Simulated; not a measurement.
# Sc3SnC: a trial structure relaxed, part 2 of 3

Where does Sc3SnC go from the start given, hexagonal perovskite (2H) type (P6_3/mmc, No. 194)?

DFT PBE, scalar-relativistic, plane waves, PAW.

## (3) Coarse relaxation (candidate A)

input.yaml

```yaml
crystal:
  lattice:
    - [6.3298515411, 0.0, 0.0]
    - [-3.1649257705, 5.4818122367, 0.0]
    - [0.0, 0.0, 5.407919345]
  atoms:
    - { symbol: Sc, position: [0.146, 0.2919999999, 0.25] }
    - { symbol: Sc, position: [0.854, 0.146, 0.75] }
    - { symbol: Sc, position: [0.854, 0.7080000001, 0.75] }
    - { symbol: Sc, position: [0.146, 0.854, 0.25] }
    - { symbol: Sc, position: [0.7080000001, 0.854, 0.25] }
    - { symbol: Sc, position: [0.2919999999, 0.146, 0.75] }
    - { symbol: Sn, position: [0.3333333333, 0.6666666667, 0.75] }
    - { symbol: Sn, position: [0.6666666667, 0.3333333333, 0.25] }
    - { symbol: C, position: [0.0, 0.0, 0.5] }
    - { symbol: C, position: [0.0, 0.0, 0.0] }
basis:
  ecutwfc: 420
kpoints:
  mp_grid: { grid: [3, 3, 4] }
hamiltonian:
  xc: pbe
scf:
  occupations: { method: gaussian, width: 0.1 }
  lower_state_search: "off"
output:
  forces: true
  stress: true
  eigenvalues: true
relax:
  adjacent_minimum: "off"
  f_tol: 0.04
  max_steps: 70
  cell: { stress_tol: 0.4 }
```

On the command line:

```
dft run input.yaml --threads 1 --pin off --max-ram 2560MiB --backend cpu --events-out ev --progress --plain --runs-dir out
```

Log:

```text
Warning: RAYON_NUM_THREADS=1 ignored (pool sized by the plan → 1); use --threads N
Engine: dft, aarch64-unknown-linux-gnu
Pseudopotentials: kind: paw
Pseudopotential: Sc, paw, valence charge 11, recommended cutoff 420 eV (normal), Sc.paw
Pseudopotential: Sn, paw, valence charge 14, recommended cutoff 420 eV (normal), Sn.paw
Pseudopotential: C, paw, valence charge 4, recommended cutoff 420 eV (normal), C.paw
Functional definition: PBE
  parameter kappa = 0.804
  parameter beta = 0.06672455060314922
  exchange = pbe_x(kappa = kappa, mu = beta*pi^2/3)
  correlation = pbe_c(beta = beta)
Crystal: 10 atoms, lattice volume = 187.650 Å³
Basis set: ecut = 420 eV, 3643 PW (Γ), exchange–correlation on 90×90×80 points (8 copies of the dense FFT grid, shifted against one another)
Bands: 62, of which v1, the nominal top of the filled ones, is band 51 counted from 1 (50 counted from 0)
Symmetry: 24 space group operations
Space group: P63/mmc (ITA 194), of the structure as read, at distance tolerance 5.7e-5 Å
k-points: 9 of 36
Non-local potential: Sc, projectors of the file, l = 0: 3, l = 1: 2, l = 2: 3, l = 3: 1
Non-local potential: Sn, projectors of the file, l = 0: 2, l = 1: 2, l = 2: 2, l = 3: 2
Non-local potential: C, projectors of the file, l = 0: 2, l = 1: 2, l = 2: 1
PAW form: soft (Blöchl's): semilocal exchange-correlation on the pseudo side does not see the compensation charge
PAW one-centre angular grid: Sc, 590 points (default); XC on 64 Gauss nodes
PAW one-centre angular grid: Sn, 590 points (default); XC on 64 Gauss nodes
PAW one-centre angular grid: C, 110 points (default); XC on 64 Gauss nodes
Initial density: superposition of atomic densities (neutral atoms: chi_scale 0, normalization atom), corrected by the library's trained network
Initial wavefunctions: pseudopotential atomic-orbital guess
Functional: x = pbe(κ = 0.804, μ = 0.2195149727645171), c = pbe(β = 0.06672455060314922)
SCF iter   1: F=—  HF=-25370.590627 eV  |F-HF|=—  |Δ(HF+E_count)|=         —  Δρ=3.38e-3  dr2=2.82e-2  ethr=1.77e-3  ⟨swp⟩=7.1  Hψ=2312  notcnv=0
preconditioner: auto → Kerker (q_TF=auto, 2.465 Å⁻¹)  [metal: Δε(μ)=0.064 eV  Ē_g=5.263 eV  σ=0.100 eV  W_gap=0.33  n_scr=46 (ndim 8)  ℏωp=15.8 eV  f_vac=0.000  D(μ)=8.58/eV (n_scr^D=70)]
SCF iter   2: F=—  HF=-25370.589229 eV  |F-HF|=—  |Δ(HF+E_count)|=   1.40e-3  Δρ=1.70e-3  dr2=8.31e-3  ethr=2.77e-5  ⟨swp⟩=2.0  Hψ=773  notcnv=0
SCF iter   3: F=—  HF=-25370.588511 eV  |F-HF|=—  |Δ(HF+E_count)|=   7.19e-4  Δρ=5.20e-4  dr2=1.01e-3  ethr=8.15e-6  ⟨swp⟩=2.0  Hψ=671  notcnv=0
SCF iter   4: F=—  HF=-25370.588394 eV  |F-HF|=—  |Δ(HF+E_count)|=   1.17e-4  Δρ=1.15e-4  dr2=5.89e-5  ethr=9.89e-7  ⟨swp⟩=2.0  Hψ=672  notcnv=0
SCF iter   5: F=—  HF=-25370.588235 eV  |F-HF|=—  |Δ(HF+E_count)|=   1.59e-4  Δρ=4.39e-5  dr2=6.48e-6  ethr=5.77e-8  ⟨swp⟩=3.0  Hψ=997  notcnv=0
SCF iter   6: F=—  HF=-25370.588233 eV  |F-HF|=—  |Δ(HF+E_count)|=   1.74e-6  Δρ=1.27e-5  dr2=5.62e-7  ethr=6.35e-9  ⟨swp⟩=2.0  Hψ=779  notcnv=0
SCF iter   7: F=-25370.588233 eV  HF=-25370.588233 eV  |F-HF|=1.65e-8  |Δ(HF+E_count)|=   1.57e-7  Δρ=2.98e-6  dr2=2.81e-8  ethr=9.80e-11  ⟨swp⟩=10.9  Hψ=2225  notcnv=0
SCF 1 converged in 7 iterations: F = -25370.588233 eV  dr2 = 2.81e-8
relax step   1: F+E_penalty+E_count = -25370.58823274 eV  Δ(F+E_penalty+E_count) = +0.000e0 eV  max|allowed force component| = 3.337e0 eV/Å  Δτ_max = 0.0000 Å  P = +11.657 GPa  Ω = 187.650 Å³  (7 SCF iters, dr2 threshold 1.00e-7 eV, accepted)
Crystal: 10 atoms, lattice volume = 181.322 Å³
Basis set: ecut = 420 eV, 3541 PW (Γ), exchange–correlation on 90×90×80 points (8 copies of the dense FFT grid, shifted against one another)
Initial density: handed on by an earlier stage of this run
Initial wavefunctions: those handed on with the density
SCF iter   1: F=—  HF=-25372.884725 eV  |F-HF|=—  |Δ(HF+E_count)|=         —  Δρ=3.80e-2  dr2=7.27e0  ethr=3.10e-3  ⟨swp⟩=9.8  Hψ=2569  notcnv=0
preconditioner: auto → Kerker (q_TF=auto, 2.479 Å⁻¹)  [metal: Δε(μ)=0.097 eV  Ē_g=4.939 eV  σ=0.100 eV  W_gap=0.50  n_scr=46 (ndim 8)  ℏωp=16.1 eV  f_vac=0.000  D(μ)=9.66/eV (n_scr^D=94)]
SCF iter   2: F=—  HF=-25371.922317 eV  |F-HF|=—  |Δ(HF+E_count)|=   9.62e-1  Δρ=1.14e-2  dr2=5.82e-1  ethr=3.10e-3  ⟨swp⟩=2.2  Hψ=871  notcnv=0  defer=27
SCF iter   3: F=—  HF=-25371.822730 eV  |F-HF|=—  |Δ(HF+E_count)|=   9.96e-2  Δρ=4.75e-3  dr2=1.45e-1  ethr=5.71e-4  ⟨swp⟩=2.0  Hψ=662  notcnv=0  defer=29
SCF iter   4: F=—  HF=-25371.792482 eV  |F-HF|=—  |Δ(HF+E_count)|=   3.02e-2  Δρ=1.47e-3  dr2=1.06e-2  ethr=1.43e-4  ⟨swp⟩=2.0  Hψ=638  notcnv=0  defer=29
SCF iter   5: F=—  HF=-25371.789568 eV  |F-HF|=—  |Δ(HF+E_count)|=   2.91e-3  Δρ=4.66e-4  dr2=5.60e-4  ethr=1.03e-5  ⟨swp⟩=2.0  Hψ=694  notcnv=0  defer=29
SCF iter   6: F=—  HF=-25371.789326 eV  |F-HF|=—  |Δ(HF+E_count)|=   2.42e-4  Δρ=9.96e-5  dr2=2.59e-5  ethr=5.49e-7  ⟨swp⟩=2.0  Hψ=693  notcnv=0  defer=29
SCF iter   7: F=-25371.789323 eV  HF=-25371.789323 eV  |F-HF|=2.46e-7  |Δ(HF+E_count)|=   3.54e-6  Δρ=2.47e-5  dr2=9.76e-7  ethr=9.80e-10  ⟨swp⟩=10.7  Hψ=2881  notcnv=0
the search or the solves at the SCF's close seem to have found levels that the self-consistency loop had missed (the run counts 2). By its estimate they hold under 1e-12 electrons; where the run keeps them, the occupations were computed again with them
SCF 2 converged in 7 iterations: F = -25371.789323 eV  dr2 = 9.76e-7
relax step   2: F+E_penalty+E_count = -25371.78932267 eV  Δ(F+E_penalty+E_count) = -1.201e0 eV  max|allowed force component| = 2.130e-1 eV/Å  Δτ_max = 0.1741 Å  P = +5.043 GPa  Ω = 181.322 Å³  energy of the carried Pulay correction = +3.373e-3 eV  (7 SCF iters, dr2 threshold 1.00e-6 eV, accepted)
Crystal: 10 atoms, lattice volume = 191.274 Å³
Basis set: ecut = 420 eV, 3715 PW (Γ), exchange–correlation on 90×90×80 points (8 copies of the dense FFT grid, shifted against one another)
iter 1 solved again at ethr=4.89e-5 eV; its pass at ethr=3.10e-3 eV (dr2=4.99e-2 eV) is discarded
SCF iter   1: F=—  HF=-25372.012712 eV  |F-HF|=—  |Δ(HF+E_count)|=         —  Δρ=3.84e-3  dr2=5.05e-2  ethr=4.89e-5  ⟨swp⟩=1.3  Hψ=2967  notcnv=0
preconditioner: auto → Kerker (q_TF=auto, 2.457 Å⁻¹)  [metal: Δε(μ)=0.019 eV  Ē_g=5.071 eV  σ=0.100 eV  W_gap=0.10  n_scr=46 (ndim 8)  ℏωp=15.7 eV  f_vac=0.000  D(μ)=9.81/eV (n_scr^D=94)]
SCF iter   2: F=—  HF=-25372.003990 eV  |F-HF|=—  |Δ(HF+E_count)|=   8.72e-3  Δρ=2.21e-3  dr2=1.81e-2  ethr=4.89e-5  ⟨swp⟩=1.1  Hψ=559  notcnv=0
SCF iter   3: F=—  HF=-25371.999598 eV  |F-HF|=—  |Δ(HF+E_count)|=   4.39e-3  Δρ=5.08e-4  dr2=7.44e-4  ethr=1.77e-5  ⟨swp⟩=2.0  Hψ=693  notcnv=0
SCF iter   4: F=—  HF=-25371.999322 eV  |F-HF|=—  |Δ(HF+E_count)|=   2.77e-4  Δρ=1.49e-4  dr2=4.04e-5  ethr=7.30e-7  ⟨swp⟩=2.0  Hψ=697  notcnv=0
SCF iter   5: F=—  HF=-25371.999321 eV  |F-HF|=—  |Δ(HF+E_count)|=   5.53e-7  Δρ=4.66e-5  dr2=4.61e-6  ethr=3.96e-8  ⟨swp⟩=2.0  Hψ=693  notcnv=0
SCF iter   6: F=-25371.999321 eV  HF=-25371.999321 eV  |F-HF|=4.02e-8  |Δ(HF+E_count)|=   2.51e-7  Δρ=1.19e-5  dr2=2.79e-7  ethr=9.80e-10  ⟨swp⟩=7.7  Hψ=2199  notcnv=0
SCF 3 converged in 6 iterations: F = -25371.999321 eV  dr2 = 2.79e-7
relax step   3: F+E_penalty+E_count = -25371.99932143 eV  Δ(F+E_penalty+E_count) = -2.100e-1 eV  max|allowed force component| = 5.551e-2 eV/Å  Δτ_max = 0.0393 Å  P = +1.040 GPa  Ω = 191.274 Å³  energy of the carried Pulay correction = -1.882e-3 eV  (6 SCF iters, dr2 threshold 1.00e-6 eV, accepted)
Crystal: 10 atoms, lattice volume = 193.225 Å³
Basis set: ecut = 420 eV, 3727 PW (Γ), exchange–correlation on 90×90×80 points (8 copies of the dense FFT grid, shifted against one another)
iter 1 solved again at ethr=3.83e-6 eV; its pass at ethr=3.10e-3 eV (dr2=3.91e-3 eV) is discarded
SCF iter   1: F=—  HF=-25372.007437 eV  |F-HF|=—  |Δ(HF+E_count)|=         —  Δρ=9.18e-4  dr2=4.32e-3  ethr=3.83e-6  ⟨swp⟩=2.0  Hψ=2541  notcnv=0
preconditioner: auto → Kerker (q_TF=auto, 2.453 Å⁻¹)  [metal: Δε(μ)=0.023 eV  Ē_g=5.027 eV  σ=0.100 eV  W_gap=0.13  n_scr=46 (ndim 8)  ℏωp=15.6 eV  f_vac=0.000  D(μ)=9.79/eV (n_scr^D=94)]
SCF iter   2: F=—  HF=-25372.006761 eV  |F-HF|=—  |Δ(HF+E_count)|=   6.76e-4  Δρ=3.92e-4  dr2=9.18e-4  ethr=3.83e-6  ⟨swp⟩=2.0  Hψ=690  notcnv=0
SCF iter   3: F=—  HF=-25372.006401 eV  |F-HF|=—  |Δ(HF+E_count)|=   3.59e-4  Δρ=1.61e-4  dr2=1.53e-4  ethr=9.00e-7  ⟨swp⟩=2.0  Hψ=682  notcnv=0
SCF iter   4: F=—  HF=-25372.006367 eV  |F-HF|=—  |Δ(HF+E_count)|=   3.49e-5  Δρ=4.58e-5  dr2=7.62e-6  ethr=1.50e-7  ⟨swp⟩=2.0  Hψ=690  notcnv=0
SCF iter   5: F=-25372.006365 eV  HF=-25372.006365 eV  |F-HF|=4.53e-7  |Δ(HF+E_count)|=   1.32e-6  Δρ=1.49e-5  dr2=8.08e-7  ethr=9.80e-10  ⟨swp⟩=7.7  Hψ=2249  notcnv=0
SCF 4 converged in 5 iterations: F = -25372.006365 eV  dr2 = 8.08e-7
relax step   4: F+E_penalty+E_count = -25372.00636477 eV  Δ(F+E_penalty+E_count) = -7.043e-3 eV  max|allowed force component| = 2.523e-2 eV/Å  Δτ_max = 0.0033 Å  P = +0.235 GPa  Ω = 193.225 Å³  energy of the carried Pulay correction = -2.880e-3 eV  (5 SCF iters, dr2 threshold 1.00e-6 eV, accepted)
Crystal: 10 atoms, lattice volume = 193.691 Å³
Basis set: ecut = 420 eV, 3775 PW (Γ), exchange–correlation on 90×90×80 points (8 copies of the dense FFT grid, shifted against one another)
iter 1 solved again at ethr=1.26e-6 eV; its pass at ethr=3.10e-3 eV (dr2=1.29e-3 eV) is discarded
SCF iter   1: F=—  HF=-25372.007140 eV  |F-HF|=—  |Δ(HF+E_count)|=         —  Δρ=4.78e-4  dr2=1.23e-3  ethr=1.26e-6  ⟨swp⟩=2.4  Hψ=2539  notcnv=0
preconditioner: auto → Kerker (q_TF=auto, 2.452 Å⁻¹)  [metal: Δε(μ)=0.022 eV  Ē_g=5.019 eV  σ=0.100 eV  W_gap=0.12  n_scr=46 (ndim 8)  ℏωp=15.6 eV  f_vac=0.000  D(μ)=9.79/eV (n_scr^D=94)]
SCF iter   2: F=—  HF=-25372.006960 eV  |F-HF|=—  |Δ(HF+E_count)|=   1.80e-4  Δρ=1.87e-4  dr2=2.34e-4  ethr=1.20e-6  ⟨swp⟩=2.0  Hψ=690  notcnv=0
SCF iter   3: F=—  HF=-25372.006748 eV  |F-HF|=—  |Δ(HF+E_count)|=   2.12e-4  Δρ=7.29e-5  dr2=3.81e-5  ethr=2.30e-7  ⟨swp⟩=1.9  Hψ=619  notcnv=0
SCF iter   4: F=—  HF=-25372.006739 eV  |F-HF|=—  |Δ(HF+E_count)|=   8.50e-6  Δρ=2.14e-5  dr2=2.60e-6  ethr=3.74e-8  ⟨swp⟩=2.0  Hψ=655  notcnv=0
SCF iter   5: F=-25372.006739 eV  HF=-25372.006739 eV  |F-HF|=4.46e-8  |Δ(HF+E_count)|=   5.29e-7  Δρ=8.01e-6  dr2=1.63e-7  ethr=4.15e-10  ⟨swp⟩=7.2  Hψ=2188  notcnv=0
SCF 5 converged in 5 iterations: F = -25372.006739 eV  dr2 = 1.63e-7
relax step   5: F+E_penalty+E_count = -25372.00673879 eV  Δ(F+E_penalty+E_count) = -3.740e-4 eV  max|allowed force component| = 6.275e-3 eV/Å  Δτ_max = 0.0006 Å  P = -0.003 GPa  Ω = 193.691 Å³  energy of the carried Pulay correction = -3.116e-3 eV  (5 SCF iters, dr2 threshold 4.24e-7 eV, accepted)
Initial wavefunctions: pseudopotential atomic-orbital guess (no wavefunctions were taken with the density)
iter 1 solved again at ethr=4.38e-7 eV; its pass at ethr=3.10e-3 eV (dr2=4.47e-4 eV) is discarded
SCF iter   1: F=—  HF=-25372.010179 eV  |F-HF|=—  |Δ(HF+E_count)|=         —  Δρ=8.43e-5  dr2=2.67e-6  ethr=4.38e-7  ⟨swp⟩=3.8  Hψ=3598  notcnv=0
preconditioner: auto → Kerker (q_TF=auto, 2.452 Å⁻¹)  [metal: Δε(μ)=0.023 eV  Ē_g=5.021 eV  σ=0.100 eV  W_gap=0.13  n_scr=46 (ndim 8)  ℏωp=15.6 eV  f_vac=0.000  D(μ)=9.76/eV (n_scr^D=94)]
SCF iter   2: F=—  HF=-25372.010003 eV  |F-HF|=—  |Δ(HF+E_count)|=   1.76e-4  Δρ=4.33e-5  dr2=5.77e-7  ethr=2.62e-9  ⟨swp⟩=2.0  Hψ=714  notcnv=0
SCF iter   3: F=—  HF=-25372.010004 eV  |F-HF|=—  |Δ(HF+E_count)|=   1.39e-6  Δρ=1.29e-5  dr2=6.37e-8  ethr=5.66e-10  ⟨swp⟩=2.0  Hψ=695  notcnv=0
SCF iter   4: F=-25372.010004 eV  HF=-25372.010004 eV  |F-HF|=1.29e-9  |Δ(HF+E_count)|=   1.11e-7  Δρ=1.08e-6  dr2=4.02e-9  ethr=6.27e-12  ⟨swp⟩=5.8  Hψ=2157  notcnv=0
SCF 6 converged in 4 iterations: F = -25372.010004 eV  dr2 = 4.02e-9
relax step   6: F+E_penalty+E_count = -25372.01000430 eV  Δ(F+E_penalty+E_count) = -3.266e-3 eV  max|allowed force component| = 6.499e-3 eV/Å  Δτ_max = 0.0000 Å  P = +0.004 GPa  Ω = 193.691 Å³  stress off target by 1.66e-2 GPa  SCF on the basis re-selected at this cell (its energy is not comparable with the rows above)  (4 SCF iters)
basis re-selected at this cell: Δ(F+E_penalty+E_count) = -3.266e-3 eV, ΔP = +0.008 GPa vs the last step (what re-selecting the basis moved, of the pressure what is left beyond the Pulay correction that the steps carried, after the strain that the cell walked since its last selection, with what the two solves' SCF thresholds leave and, on support functions, any second-order correction that the steps lacked; it is no measure of the basis error at this ecutwfc). This SCF's stress stands 1.66e-2 GPa from its target on what of the cell is left free (relax.cell.stress_tol is 4.00e-1 GPa) and its largest allowed force component is 6.50e-3 eV/Å (relax.f_tol is 4.00e-2 eV/Å): within both
SCF converged after 4 iterations
Free energy (F): -25372.010004 eV
Harris-Foulkes:  -25372.010004 eV  (|F-HF|=1.29e-9)
Internal energy: -25371.961196 eV  (E = F + TS)
E sigma→0 (E₀):  -25371.985600 eV
Entropy (-TS):   -0.048808 eV (-4.881 meV/atom)
Fermi energy:    11.254303 eV
--- Per-component energies (eV) ---
  E_band       = -1010.657809
  E_kinetic    = 2128.672583
  E_local      = -6730.789910  (includes V_loc(G=0)·N_el)
  E_nonlocal   = 484.562034
  E_hartree    = 2814.531200
  E_xc         = -1492.582471
  E_vxc        = -1094.147861  (∫ρ·V_xc dr)
  E_paw        = -14208.400740  (= ΣΔE_a)
  E_vpaw       = -1428.018535  (= ΣTr[D̂ρ^β])
  E_aug_tail   = 0.000078  (compensation charges beyond the density's cutoff)
  E_ewald      = -8367.953971
  E_smearing   = -0.048808  (= −TS)
  E_closure    = 0.000000  (closes the sum)
  Σ components = -25372.010004   (vs F -25372.010004, Δ=0.00e0)
--- Forces (eV/Å), atoms counted from 1 ---
  atom   1  Sc    -0.00000000    -0.00649890     0.00000000
  atom   2  Sc     0.00562822    -0.00324945     0.00000000
  atom   3  Sc     0.00000000     0.00649890     0.00000000
  atom   4  Sc    -0.00562822     0.00324945     0.00000000
  atom   5  Sc     0.00562822     0.00324945     0.00000000
  atom   6  Sc    -0.00562822    -0.00324945     0.00000000
  atom   7  Sn    -0.00000000    -0.00000000     0.00000000
  atom   8  Sn     0.00000000     0.00000000     0.00000000
  atom   9  C     -0.00000000    -0.00000000     0.00000000
  atom  10  C     -0.00000000     0.00000000     0.00000000
  max |Σ_I F_I| component: 6.07e-18 eV/Å
--- Stress (GPa, compression-positive) ---
       -0.001846      -0.000000       0.000000
       -0.000000      -0.001846       0.000000
        0.000000       0.000000       0.016604
  P = ⅓ Tr σ = 0.0043 GPa (0.043 kbar)
--- Band table (eV; the first three rows and the last of 9) ---
  k-point 0: bands = ["-38.2609", "-38.2168", "-38.1974", "-38.1974", "-38.1758", "-38.1758", "-17.1729", "-17.0817", "-17.0630", "-17.0499", "-17.0499", "-17.0297", "-17.0297", "-16.9168", "-16.9168", "-16.8897", "-16.8155", "-16.7542", "-16.7542", "-16.7350", "-16.6808", "-16.6808", "-16.6598", "-16.6598", "-9.8145", "-9.8118", "-9.8056", "-9.8056", "-9.8037", "-9.8037", "-9.8021", "-9.8021", "-9.7952", "-9.7952", "0.6759", "2.0466", "3.2965", "4.1915", "6.7944", "7.4230", "7.4230", "8.6811", "8.6811", "8.6915", "8.6915", "8.7011", "9.6874", "10.7277", "10.7277", "10.8519", "10.9636", "10.9636", "11.3496", "11.3496", "11.5230", "12.3652", "12.7257", "12.7257", "12.7451", "13.0982", "13.4354", "13.4354"]
  k-point 1: bands = ["-38.2545", "-38.2233", "-38.1942", "-38.1942", "-38.1790", "-38.1790", "-17.1651", "-17.1167", "-17.0691", "-17.0691", "-17.0474", "-17.0474", "-16.9942", "-16.8789", "-16.8702", "-16.8702", "-16.8264", "-16.7784", "-16.7624", "-16.7624", "-16.6782", "-16.6782", "-16.6631", "-16.6631", "-9.8140", "-9.8120", "-9.8057", "-9.8057", "-9.8055", "-9.8055", "-9.7999", "-9.7999", "-9.7961", "-9.7961", "0.8685", "1.8245", "3.3689", "4.0200", "7.1527", "7.6227", "7.6227", "8.3988", "8.3988", "8.8162", "9.0235", "9.0235", "9.4557", "9.8860", "10.1673", "10.1673", "10.9318", "10.9318", "11.7716", "11.7716", "11.8612", "12.3279", "12.4345", "12.4345", "12.9150", "12.9150", "12.9893", "13.3546"]
  k-point 2: bands = ["-38.2389", "-38.2389", "-38.1866", "-38.1866", "-38.1866", "-38.1866", "-17.1449", "-17.1449", "-17.0728", "-17.0728", "-17.0728", "-17.0728", "-16.8832", "-16.8832", "-16.8527", "-16.8527", "-16.8010", "-16.8010", "-16.8010", "-16.8010", "-16.6709", "-16.6709", "-16.6709", "-16.6709", "-9.8128", "-9.8128", "-9.8060", "-9.8060", "-9.8060", "-9.8060", "-9.7978", "-9.7978", "-9.7978", "-9.7978", "1.3374", "1.3374", "3.6291", "3.6291", "8.0591", "8.0591", "8.0591", "8.0591", "8.2919", "8.2919", "9.0971", "9.0971", "9.4324", "9.4324", "9.4324", "9.4324", "11.4775", "11.4775", "11.4775", "11.4775", "12.3803", "12.3803", "12.3803", "12.3803", "12.3831", "12.3831", "13.6035", "13.6035"]
  k-point 8: bands = ["-38.2276", "-38.2276", "-38.1980", "-38.1980", "-38.1866", "-38.1866", "-17.0662", "-17.0662", "-17.0551", "-17.0551", "-17.0348", "-17.0348", "-16.8977", "-16.8977", "-16.8505", "-16.8505", "-16.8133", "-16.8133", "-16.7950", "-16.7950", "-16.7755", "-16.7755", "-16.6943", "-16.6943", "-9.8103", "-9.8103", "-9.8020", "-9.8020", "-9.8003", "-9.8003", "-9.7991", "-9.7991", "-9.7981", "-9.7981", "1.4196", "1.4196", "3.8838", "3.8838", "6.8341", "6.8341", "8.2855", "8.2855", "8.2983", "8.2983", "8.9455", "8.9455", "9.3589", "9.3589", "9.7999", "9.7999", "11.4703", "11.4703", "11.4997", "11.4997", "12.3080", "12.3080", "12.8102", "12.8102", "13.0875", "13.0875", "13.5097", "13.5097"]
--- Relaxed structure (5 steps of the walk, 5 accepted, 1 SCFs on fresh bases) ---
  F+E_penalty+E_count = -25372.01000430 eV   max|allowed force component| = 6.499e-3 eV/Å   (the final SCF, on the basis selected at the relaxed cell)
  cell:  # Å, volume = 193.6907 Å³
    - [6.364388317063778, -2.9025101070436654e-11, 0.0]
    - [-3.1821941585067526, 5.511721962140634, 0.0]
    - [0.0, 0.0, 5.521598947331929]
  atoms:
    - { symbol: Sc, position: [0.1580498307299683, 0.31609966145993673, 0.25] }
    - { symbol: Sc, position: [0.8419501692700317, 0.15804983072996825, 0.7500000000000001] }
    - { symbol: Sc, position: [0.8419501692700317, 0.6839003385400634, 0.7500000000000001] }
    - { symbol: Sc, position: [0.1580498307299683, 0.8419501692700319, 0.25] }
    - { symbol: Sc, position: [0.6839003385400635, 0.8419501692700319, 0.25] }
    - { symbol: Sc, position: [0.3160996614599366, 0.15804983072996823, 0.7500000000000001] }
    - { symbol: Sn, position: [0.3333333333333333, 0.6666666666666667, 0.7500000000000001] }
    - { symbol: Sn, position: [0.6666666666666669, 0.33333333333333337, 0.25] }
    - { symbol: C, position: [-2.2928980171217123e-18, -8.860620398918477e-19, 0.5] }
    - { symbol: C, position: [-2.292898017121711e-18, -8.860620398918466e-19, 3.5019588702478735e-35] }
```

Wall time 51 s (1 thread of Arm Neoverse V2, shared host); peak memory 0.49 GiB.

Step by step:

| step | energy from step 1 (eV/cell) | largest force component (eV/Å) | pressure (GPa) | volume (Å³) |
| --- | --- | --- | --- | --- |
| 1 | 0.0000 | 3.3370 | 11.66 | 187.65 |
| 2 | -1.2011 | 0.2130 | 5.04 | 181.32 |
| 3 | -1.4111 | 0.0555 | 1.04 | 191.27 |
| 4 | -1.4181 | 0.0252 | 0.24 | 193.23 |
| 5 | -1.4185 | 0.0063 | 0.00 | 193.69 |
| 6 | -1.4218 | 0.0065 | 0.00 | 193.69 |

Step 1 is the start. Step 6 repeats the geometry before it on a plane-wave basis chosen anew for that cell, so its energy need not be comparable with the rows above.

|  | before | after | change |
| --- | --- | --- | --- |
| a (Å) | 6.330 | 6.364 | +0.5 % |
| b (Å) | 6.330 | 6.364 | +0.5 % |
| c (Å) | 5.408 | 5.522 | +2.1 % |
| volume (Å³/atom) | 18.76 | 19.37 | +3.2 % |
| shortest distance (Å) | 2.095 | 2.223 | +6.1 % |
| space group (0.01 Å) | P6_3/mmc | P6_3/mmc | same |

The run keeps the 24 symmetry operations of the start, so it could not have lowered the symmetry.

(Part 2 of 3 ends here.)
